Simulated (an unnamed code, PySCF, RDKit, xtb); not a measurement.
# MoNH3S2O: ranking a sample of isomers, part 2 of 2

A sample of isomers of MoNH3S2O is drawn. Aim: find which of them has the lowest free energy at 298.15 K, then its properties. The sample is small against all isomers, and the most stable one of this formula need not be in it. One structure proposed beforehand is put among the starts (marked given), to see whether the search confirms or beats it.

xtb, the unnamed code and PySCF; isolated molecules. Earlier steps stand in the parts before.

## Step 10: Energies at the top level

Each finalist gets a single point at CCSD(T)/def2-SVP.

c491a, CCSD(T)/def2-SVP:

Contents of input.yaml:

```yaml
crystal:
  periodic: [false, false, false]
  atoms:
    - {symbol: Mo, position_ang: [0.414868, -0.163687, -0.374796]}
    - {symbol: "N", position_ang: [-0.993008, 0.953730, 0.251792]}
    - {symbol: O, position_ang: [1.051272, -1.244142, 1.006662]}
    - {symbol: S, position_ang: [-0.371197, -1.344564, -1.934052]}
    - {symbol: S, position_ang: [1.979466, 1.081334, -1.043164]}
    - {symbol: H, position_ang: [-0.850756, 1.892464, 0.615450]}
    - {symbol: H, position_ang: [-1.979997, 0.727190, 0.164511]}
    - {symbol: H, position_ang: [0.697536, -2.125768, 1.176993]}
basis:
  gaussian:
    orbitals: def2-SVP
correlation:
  method: ccsd_t
  frozen_orbitals: {S: 5, "N": 1, Mo: 0, H: 0, O: 1}
```

The run is started by

```bash
$ dft run input.yaml --threads 2 --pin off --max-ram 5220MiB --events-out events.jsonl --progress --plain --runs-dir runs
```

Log (excerpt; [...] marks lines left out):

```text
Warning: RAYON_NUM_THREADS=2 ignored (pool sized by the plan → 2); use --threads N
Functional definition: HF
  name "HF"
[...]
1071 factors; integrals over basis functions are off by at most 1.4e-3 eV
[...]
mean field -27030.16232344 eV, -993.3401436843 hartree, gradient 2.8e-6 eV, S^2 0.000000; 2 other end points of the search recorded, 0 dependent functions left out; unrestricted orbitals would lower it
[...]
12 core orbitals not correlated: weight in the atoms' cores, before any rotation towards them, 1.000 or more for the frozen orbitals, at most 0.000 for the correlated occupied ones
reference -27030.16232344 eV, -993.3401436843 hartree; 20, 20 occupied and 78, 78 virtual orbitals, 1071 factors
second order -29.83204186 eV of doubles, -0.00000000 eV of singles
cycle   1  -25.99999109 eV  change     3.8e0 eV  update   3.5e-1
[...]
cycle  14  -28.30211157 eV  change    3.9e-5 eV  update   1.2e-5
perturbative correction -1.71488787 eV, -0.0630209668 hartree
Total energy: -27060.17932288 eV, -994.4432480675 hartree
```

It took 16 s on 2 threads of Intel Xeon Platinum 8488C (Sapphire Rapids), shared host; peak memory 0.58 GiB.

## Step 11: c491a at MP2/def2-TZVPP

Contents of input.yaml:

```yaml
basis:
  gaussian: {orbitals: def2-TZVPP}
crystal:
  periodic: [false, false, false]
  atoms:
    - {symbol: Mo, position_ang: [0.414868, -0.163687, -0.374796]}
    - {symbol: N, position_ang: [-0.993008, 0.953730, 0.251792]}
    - {symbol: O, position_ang: [1.051272, -1.244142, 1.006662]}
    - {symbol: S, position_ang: [-0.371197, -1.344564, -1.934052]}
    - {symbol: S, position_ang: [1.979466, 1.081334, -1.043164]}
    - {symbol: H, position_ang: [-0.850756, 1.892464, 0.615450]}
    - {symbol: H, position_ang: [-1.979997, 0.727190, 0.164511]}
    - {symbol: H, position_ang: [0.697536, -2.125768, 1.176993]}
correlation: {method: mp2, frozen_orbitals: {S: 5, "N": 1, Mo: 0, H: 0, O: 1}}
```

The run is started by

```bash
$ dft run input.yaml --threads 2 --pin off --max-ram 5220MiB --events-out events.jsonl --progress --plain --runs-dir runs
```

Log (excerpt; [...] marks lines left out):

```text
Warning: RAYON_NUM_THREADS=2 ignored (pool sized by the plan → 2); use --threads N
[... 2 set-up lines as earlier in the session ...]
[...]
1504 factors; integrals over basis functions are off by at most 1.2e-3 eV
[...]
mean field -27042.98901943 eV, -993.8115160676 hartree, gradient 2.6e-6 eV, S^2 0.000000; 2 other end points of the search recorded, 0 dependent functions left out; unrestricted orbitals would lower it
[...]
12 core orbitals not correlated: weight in the atoms' cores, before any rotation towards them, 1.000 or more for the frozen orbitals, at most 0.000 for the correlated occupied ones
reference -27042.98901943 eV, -993.8115160676 hartree; 20, 20 occupied and 212, 212 virtual orbitals, 1504 factors
second order -39.21197742 eV of doubles, -0.00000000 eV of singles
Total energy: -27082.20099684 eV, -995.2525296588 hartree
```

Wall time 8.7 s (2 threads of Intel Xeon Platinum 8488C (Sapphire Rapids), shared host); peak memory 0.64 GiB.

## Step 12: c579 at CCSD(T)/def2-SVP

Contents of input.yaml:

```yaml
crystal:
  periodic: [false, false, false]
  atoms:
    - symbol: Mo
      position_ang: [0.129510, -0.325328, -0.344470]
    - symbol: "N"
      position_ang: [0.667578, 1.251274, 0.048525]
    - symbol: O
      position_ang: [0.730368, -1.538285, 0.941647]
    - symbol: S
      position_ang: [0.773916, -0.865193, -2.281168]
    - symbol: S
      position_ang: [-2.200782, -0.205614, -0.457176]
    - symbol: H
      position_ang: [1.132288, 2.128889, -0.183082]
    - symbol: H
      position_ang: [-2.323011, 0.774336, 0.467299]
    - symbol: H
      position_ang: [1.182233, -1.277279, 1.752626]
basis:
  gaussian: {orbitals: def2-SVP}
correlation: {method: ccsd_t, frozen_orbitals: {S: 5, "N": 1, Mo: 0, H: 0, O: 1}}
```

The run is started by

```bash
$ dft run input.yaml --threads 2 --pin off --max-ram 5220MiB --events-out events.jsonl --progress --plain --runs-dir runs
```

Log (excerpt; [...] marks lines left out):

```text
Warning: RAYON_NUM_THREADS=2 ignored (pool sized by the plan → 2); use --threads N
[... 2 set-up lines as earlier in the session ...]
[...]
1075 factors; integrals over basis functions are off by at most 9.2e-4 eV
[...]
mean field -27029.56118769 eV, -993.3180523531 hartree, gradient 2.7e-6 eV, S^2 0.000000; 0 other end points of the search recorded, 0 dependent functions left out; unrestricted orbitals would lower it
12 core orbitals not correlated: weight in the atoms' cores, before any rotation towards them, 1.000 or more for the frozen orbitals, at most 0.000 for the correlated occupied ones
reference -27029.56118769 eV, -993.3180523531 hartree; 20, 20 occupied and 78, 78 virtual orbitals, 1075 factors
second order -29.78555279 eV of doubles, -0.00000000 eV of singles
cycle   1  -26.15727695 eV  change     3.6e0 eV  update   3.3e-1
[...]
cycle  14  -28.38025840 eV  change    3.6e-5 eV  update   9.2e-6
perturbative correction -1.66359193 eV, -0.0611358758 hartree
Total energy: -27059.60503802 eV, -994.4221434883 hartree
```

Wall time 14 s (2 threads of Intel Xeon Platinum 8488C (Sapphire Rapids), shared host); peak memory 0.59 GiB.

For c491a, c579 the log finds that unrestricted Hartree-Fock orbitals lie lower, a sign to watch the closed-shell reference there.

## Step 13: Putting it together

Energies in kcal/mol from c491a; G adds the thermal terms to the CCSD(T)/def2-SVP energy. The columns left of the relaxed level are at the tight-binding geometries.

| label | SMILES | spin | r2SCAN-D4/def2-SVP | PBE0-D4/def2-SVP | HF/def2-SVP | MP2/def2-SVP | CCSD(T)/def2-SVP | G | share at equilibrium | T1 |
| --- | --- | --- | --- | --- | --- | --- | --- | --- | --- | --- |
| c491a | [NH2][Mo]([OH])(=[S])=[S] | singlet | 0.0 | 0.0 | 0.0 | 0.0 | 0.0 | 0.0 | 100.0 % | 0.024 |
| c579 | [NH][Mo]([OH])([S])[SH] ‡ | singlet | 19.4 | 15.4 | 13.9 | 14.9 | 13.2 | 10.8 | < 0.1 % | 0.022 |
| c491at | [NH2][Mo]([OH])(=[S])=[S] | triplet | 49.8 | 35.5 | 3.0 | 74.6 | 42.8 | 41.4 | < 0.1 % | 0.037 |

‡ marks the bonded skeleton alone, with all bonds drawn single: no Lewis structure was assigned that passes a check against the bond lengths.

Lowest found: c491a, `[NH2][Mo]([OH])(=[S])=[S]`, a singlet of point group C1. Bond lengths: Mo1–N2 1.904 Å, Mo1–O3 1.866 Å, Mo1–S4 2.108 Å, Mo1–S5 2.108 Å, N2–H6 1.017 Å, N2–H7 1.016 Å, O3–H8 0.965 Å. Angles: N2–Mo1–O3 110.4°, N2–Mo1–S4 107.2°, N2–Mo1–S5 107.9°, O3–Mo1–S4 110.5°, O3–Mo1–S5 108.9°, S4–Mo1–S5 111.9°, Mo1–N2–H6 123.8°, Mo1–N2–H7 124.0°, Mo1–O3–H8 122.3°, H6–N2–H7 111.9°.

```xyz
8

Mo    0.4149   -0.1637   -0.3748
N    -0.9930    0.9537    0.2518
O     1.0513   -1.2441    1.0067
S    -0.3712   -1.3446   -1.9341
S     1.9795    1.0813   -1.0432
H    -0.8508    1.8925    0.6155
H    -1.9800    0.7272    0.1645
H     0.6975   -2.1258    1.1770
```

## Step 14: Density, orbitals and dipole (PBE0/def2-TZVPD)

Contents of input.yaml:

```yaml
crystal:
  periodic: [false, false, false]
  atoms:
    - {symbol: Mo, position_ang: [0.414868, -0.163687, -0.374796]}
    - {symbol: N, position_ang: [-0.993008, 0.953730, 0.251792]}
    - {symbol: O, position_ang: [1.051272, -1.244142, 1.006662]}
    - {symbol: S, position_ang: [-0.371197, -1.344564, -1.934052]}
    - {symbol: S, position_ang: [1.979466, 1.081334, -1.043164]}
    - {symbol: H, position_ang: [-0.850756, 1.892464, 0.615450]}
    - {symbol: H, position_ang: [-1.979997, 0.727190, 0.164511]}
    - {symbol: H, position_ang: [0.697536, -2.125768, 1.176993]}
basis:
  gaussian:
    orbitals: def2-TZVPD
hamiltonian:
  xc: {name: PBE0}
output: {forces: true, orbitals: {seedname: orbitals}}
```

The run is started by

```bash
$ dft run input.yaml --threads 2 --pin off --max-ram 5220MiB --events-out events.jsonl --progress --plain --runs-dir runs
```

Log (excerpt; [...] marks lines left out):

```text
Warning: RAYON_NUM_THREADS=2 ignored (pool sized by the plan → 2); use --threads N
[... 2 set-up lines as earlier in the session ...]
[...]
1524 factors; their error is unknown
[...]
mean field -27107.58147863 eV, -996.1852451609 hartree, gradient 3.0e-5 eV, S^2 0.000000; 0 other end points of the search recorded, 0 dependent functions left out
[...]
reference -27107.58153353 eV, -996.1852471785 hartree; 32, 32 occupied and 204, 204 virtual orbitals, 1524 factors
[...]
Atom 3 at    -0.371197    -1.344564    -1.934052 Å, force     0.058579     0.081187     0.097806 eV/Å
Atom 4 at     1.979466     1.081334    -1.043164 Å, force    -0.083029    -0.078549     0.042969 eV/Å
Atom 5 at    -0.850756     1.892464     0.615450 Å, force    -0.027691    -0.277593    -0.123574 eV/Å
Atom 6 at    -1.979997     0.727190     0.164511 Å, force     0.298266     0.060293     0.010865 eV/Å
Atom 7 at     0.697536    -2.125768     1.176993 Å, force     0.048135     0.166531    -0.077565 eV/Å
Dipole moment:    -0.552814     0.016849     0.447641 e Å
```

Wall time 9 s (2 threads of Intel Xeon Platinum 8488C (Sapphire Rapids), shared host); peak memory 0.79 GiB.

## Step 15: Frequencies after a tight-binding relaxation (GFN2-xTB)

Contents of start.xyz:

```xyz
8
c491a
Mo     0.414868    -0.163687    -0.374796
N     -0.993008     0.953730     0.251792
O      1.051272    -1.244142     1.006662
S     -0.371197    -1.344564    -1.934052
S      1.979466     1.081334    -1.043164
H     -0.850756     1.892464     0.615450
H     -1.979997     0.727190     0.164511
H      0.697536    -2.125768     1.176993
```

The run is started by

```bash
$ xtb start.xyz --gfn 2 --ohess tight
```

Log (excerpt; [...] marks lines left out):

```text
[...]
         ::                     SUMMARY                     ::
         :::::::::::::::::::::::::::::::::::::::::::::::::::::
         :: total energy             -17.191115165732 Eh    ::
         :: gradient norm              0.000157567030 Eh/a0 ::
         :: HOMO-LUMO gap              2.119081258830 eV    ::
         ::.................................................::
         :: SCC energy               -17.296250971605 Eh    ::
         :: -> isotropic ES            0.077279782391 Eh    ::
         :: -> anisotropic ES          0.001434593162 Eh    ::
         :: -> anisotropic XC          0.003489604122 Eh    ::
         :: -> dispersion             -0.007509092789 Eh    ::
         :: repulsion energy           0.105135805874 Eh    ::
         :: add. restraining           0.000000000000 Eh    ::
         :: total charge              -0.000000000000 e     ::
         :::::::::::::::::::::::::::::::::::::::::::::::::::::
[...]
          | TOTAL ENERGY              -17.191115165732 Eh   |
          | TOTAL ENTHALPY            -17.143555904388 Eh   |
          | TOTAL FREE ENERGY         -17.186072062458 Eh   |
          | GRADIENT NORM               0.000157514192 Eh/α |
[...]
```

## Step 16: Electronic excitations (TD-CAM-B3LYP/def2-SVPD)

An in-house driver calls PySCF's response routines at TD-CAM-B3LYP/def2-SVPD; it has no typed input.

Log:

```text
coarse grid: 38520 points
cycle   1  E = -995.9316901760  dE = -7.693e+00  |g| = 8.627e-01  |ddm| = 4.509e+00
cycle   2  E = -995.7820958412  dE =  1.496e-01  |g| = 1.258e+00  |ddm| = 1.938e+00
cycle   3  E = -996.0793182717  dE = -2.972e-01  |g| = 2.323e-01  |ddm| = 1.075e+00
cycle   4  E = -996.0910935886  dE = -1.178e-02  |g| = 4.666e-02  |ddm| = 3.271e-01
cycle   5  E = -996.0913553351  dE = -2.617e-04  |g| = 3.263e-02  |ddm| = 7.123e-02
cycle   6  E = -996.0915792059  dE = -2.239e-04  |g| = 1.381e-02  |ddm| = 4.343e-02
cycle   7  E = -996.0916126235  dE = -3.342e-05  |g| = 8.050e-03  |ddm| = 1.867e-02
cycle   8  E = -996.0916284965  dE = -1.587e-05  |g| = 1.172e-03  |ddm| = 1.024e-02
cycle   9  E = -996.0916295341  dE = -1.038e-06  |g| = 3.563e-04  |ddm| = 3.345e-03
final grid: 76216 points
cycle  10  E = -996.0916683680  dE = -1.883e-07  |g| = 4.326e-04  |ddm| = 2.289e-03
cycle  11  E = -996.0916681738  dE =  1.942e-07  |g| = 1.099e-03  |ddm| = 1.576e-03
cycle  12  E = -996.0916684683  dE = -2.945e-07  |g| = 1.412e-04  |ddm| = 1.105e-03
cycle  13  E = -996.0916684799  dE = -1.164e-08  |g| = 8.281e-05  |ddm| = 2.905e-04
cycle  14  E = -996.0916684915  dE = -1.161e-08  |g| = 2.905e-05  |ddm| = 4.607e-04
cycle  15  E = -996.0916684925  dE = -9.609e-10  |g| = 1.003e-05  |ddm| = 1.249e-04
converged SCF energy = -996.0916684925

Static polarisability (au): isotropic 99.697, principal 80.863 92.311 125.916

Singlet excitations
state   eV       nm        f      main configurations
  1   2.4734    501.3   0.00067   H->L 0.98
  2   3.1447    394.3   0.00003   H-1->L 0.53, H->L+1 0.46
  3   3.6641    338.4   0.00794   H-1->L+1 0.79, H-2->L 0.11
  4   3.7208    333.2   0.00310   H-2->L 0.62, H-1->L+1 0.15, H-3->L 0.09
  5   3.9262    315.8   0.06153   H->L+1 0.41, H-1->L 0.32
  6   4.0051    309.6   0.00120   H->L+2 0.66, H-3->L 0.27
  7   4.2288    293.2   0.00144   H-3->L+1 0.46, H-1->L+2 0.21, H-2->L+1 0.20
  8   4.3013    288.2   0.00644   H-3->L 0.33, H->L+2 0.26, H-2->L+1 0.19

Triplet excitations (Tamm-Dancoff, eV): 2.2187 2.5420 2.8031
```

The roots found:

| excited state | energy (eV) | strength |
| --- | --- | --- |
| 1 | 2.473 | 0.0007 |
| 2 | 3.145 | 0.0000 |
| 3 | 3.664 | 0.0079 |
| 4 | 3.721 | 0.0031 |
| 5 | 3.926 | 0.0615 |
| 6 | 4.005 | 0.0012 |
| 7 | 4.229 | 0.0014 |
| 8 | 4.301 | 0.0064 |

## Step 17: The cation at the same geometry (PBE0/def2-TZVPD)

input.yaml: that of step 14 with these lines changed.

```diff
@@ -12,6 +12,5 @@
 basis:
-  gaussian:
-    orbitals: def2-TZVPD
-hamiltonian:
-  xc: {name: PBE0}
-output: {forces: true, orbitals: {seedname: orbitals}}
+  gaussian: {orbitals: def2-TZVPD}
+total_charge: 1
+hamiltonian: {xc: {name: PBE0}}
+magnetization: {spin_polarized: true, initial_magnetization: 1}
```

The run is started by

```bash
$ dft run input.yaml --threads 2 --pin off --max-ram 5220MiB --events-out events.jsonl --progress --plain --runs-dir runs
```

Log (excerpt; [...] marks lines left out):

```text
Warning: RAYON_NUM_THREADS=2 ignored (pool sized by the plan → 2); use --threads N
[... 2 set-up lines as earlier in the session ...]
[...]
1524 factors; their error is unknown
[...]
mean field -27098.57773259 eV, -995.8543635969 hartree, gradient 2.3e-5 eV, S^2 0.807097; 6 other end points of the search recorded, 0 dependent functions left out
reference -27098.57777773 eV, -995.8543652559 hartree; 32, 31 occupied and 204, 205 virtual orbitals, 1524 factors
Total energy: -27098.57777773 eV, -995.8543652559 hartree
```

It took 28 s on 2 threads of Intel Xeon Platinum 8488C (Sapphire Rapids), shared host; peak memory 1 GiB.

Difference from the parent: 9.00 eV.

## Step 18: The anion at the same geometry (PBE0/def2-TZVPD)

input.yaml: that of step 17 with these lines changed.

```diff
@@ -12,5 +12,11 @@
 basis:
-  gaussian: {orbitals: def2-TZVPD}
-total_charge: 1
-hamiltonian: {xc: {name: PBE0}}
-magnetization: {spin_polarized: true, initial_magnetization: 1}
+  gaussian:
+    orbitals: def2-TZVPD
+total_charge: -1
+magnetization:
+  spin_polarized: true
+  initial_magnetization: 1
+hamiltonian:
+  xc: pbe0
+scf:
+  lower_state_search: off
```

The run is started by

```bash
$ dft run input.yaml --threads 2 --pin off --max-ram 5220MiB --events-out events.jsonl --progress --plain --runs-dir runs
```

Log (excerpt; [...] marks lines left out):

```text
Warning: RAYON_NUM_THREADS=2 ignored (pool sized by the plan → 2); use --threads N
[... 2 set-up lines as earlier in the session ...]
[...]
1524 factors; their error is unknown
[...]
mean field -27109.06026421 eV, -996.2395895288 hartree, gradient 4.3e-6 eV, S^2 0.756834; 0 other end points of the search recorded, 0 dependent functions left out
reference -27109.06031597 eV, -996.2395914308 hartree; 33, 32 occupied and 203, 204 virtual orbitals, 1524 factors
Total energy: -27109.06031597 eV, -996.2395914308 hartree
Checks for a lower state left out: stability, starts, cluster_reference, orbital_swaps, neighbouring_geometries, increment
```

Run time: 10 s. Hardware: 2 threads of Intel Xeon Platinum 8488C (Sapphire Rapids), shared host; peak memory 0.86 GiB.

Parent less the species with the added electron: 1.48 eV.

## Step 19: The triplet at the same geometry (PBE0/def2-TZVPD)

Contents of input.yaml:

```yaml
crystal:
  periodic: [false, false, false]
  atoms:
    - {symbol: Mo, position_ang: [0.414868, -0.163687, -0.374796]}
    - {symbol: "N", position_ang: [-0.993008, 0.953730, 0.251792]}
    - {symbol: O, position_ang: [1.051272, -1.244142, 1.006662]}
    - {symbol: S, position_ang: [-0.371197, -1.344564, -1.934052]}
    - {symbol: S, position_ang: [1.979466, 1.081334, -1.043164]}
    - {symbol: H, position_ang: [-0.850756, 1.892464, 0.615450]}
    - {symbol: H, position_ang: [-1.979997, 0.727190, 0.164511]}
    - {symbol: H, position_ang: [0.697536, -2.125768, 1.176993]}
basis:
  gaussian: {orbitals: def2-TZVPD}
hamiltonian: {xc: pbe0}
magnetization: {spin_polarized: true, initial_magnetization: 2}
```

The run is started by

```bash
$ dft run input.yaml --threads 2 --pin off --max-ram 5220MiB --events-out events.jsonl --progress --plain --runs-dir runs
```

Log (excerpt; [...] marks lines left out):

```text
Warning: RAYON_NUM_THREADS=2 ignored (pool sized by the plan → 2); use --threads N
[... 2 set-up lines as earlier in the session ...]
[...]
1524 factors; their error is unknown
[...]
mean field -27105.49569426 eV, -996.1085939992 hartree, gradient 9.1e-6 eV, S^2 2.038745; 6 other end points of the search recorded, 0 dependent functions left out
reference -27105.49575345 eV, -996.1085961744 hartree; 33, 31 occupied and 203, 205 virtual orbitals, 1524 factors
Total energy: -27105.49575345 eV, -996.1085961744 hartree
```

Run time: 41 s. Hardware: 2 threads of Intel Xeon Platinum 8488C (Sapphire Rapids), shared host; peak memory 1.4 GiB.

It lies 2.09 eV above the singlet.

## Step 20: Results

What follows sums up all 2 parts.

| quantity | value |
| --- | --- |
| lowest structure found | [NH2][Mo]([OH])(=[S])=[S], singlet, C1 |
| next finalist | [NH][Mo]([OH])([S])[SH] ‡, singlet, 10.8 kcal/mol higher in G |
| share at equilibrium, among the finalists | 100.0 % |
| funnel | 8 starts, 6 minima at GFN2-xTB, 7 screening runs, 3 relaxed, 3 ranked |
| harmonic wavenumbers, lowest and highest (PBE0-D4/def2-SVP) | 172 and 3889 cm⁻¹ |
| rotational constants, same geometry | 0.08191, 0.0598, 0.0528 cm⁻¹ |
| dipole moment (PBE0/def2-TZVPD) | 3.42 D |
| HOMO energy (PBE0/def2-TZVPD) | -7.21 eV |
| LUMO energy (PBE0/def2-TZVPD) | -3.10 eV |
| HOMO–LUMO gap (PBE0/def2-TZVPD) | 4.11 eV |
| lowest excitation (TD-CAM-B3LYP/def2-SVPD) | 2.47 eV (f = 0.001) |
| strongest of the states computed, same level | 3.93 eV (f = 0.062) |
| lowest triplet excitation, same level, Tamm-Dancoff | 2.22 eV |
| vertical ionisation energy | 9.00 eV |
| vertical electron affinity | 1.48 eV |
| vertical triplet less singlet | +2.09 eV |

**Reading.** `[NH2][Mo]([OH])(=[S])=[S]` comes out lowest. Among the finalists first place is clear (10.8 kcal/mol); structures outside the list aren't covered. r2SCAN-D4/def2-SVP, PBE0-D4/def2-SVP, HF/def2-SVP and MP2/def2-SVP already put its bonding pattern lowest among the structures in one piece. A large T1 diagnostic among the finalists warns that one reference determinant may not suffice. It concerns: the winner; the finalist [NH][Mo]([OH])([S])[SH] ‡ (singlet). Spin-orbit coupling, which matters for elements this heavy, is left out. The structure proposed beforehand is the winner. Lowest found is not proven lowest: the search is finite, and each finalist counts with one conformer. Only 1 drawn pattern was tried, so whole families of isomers are missing, and the result ranks this sample alone.

‡ marks the bonded skeleton alone, with all bonds drawn single: no Lewis structure was assigned that passes a check against the bond lengths.
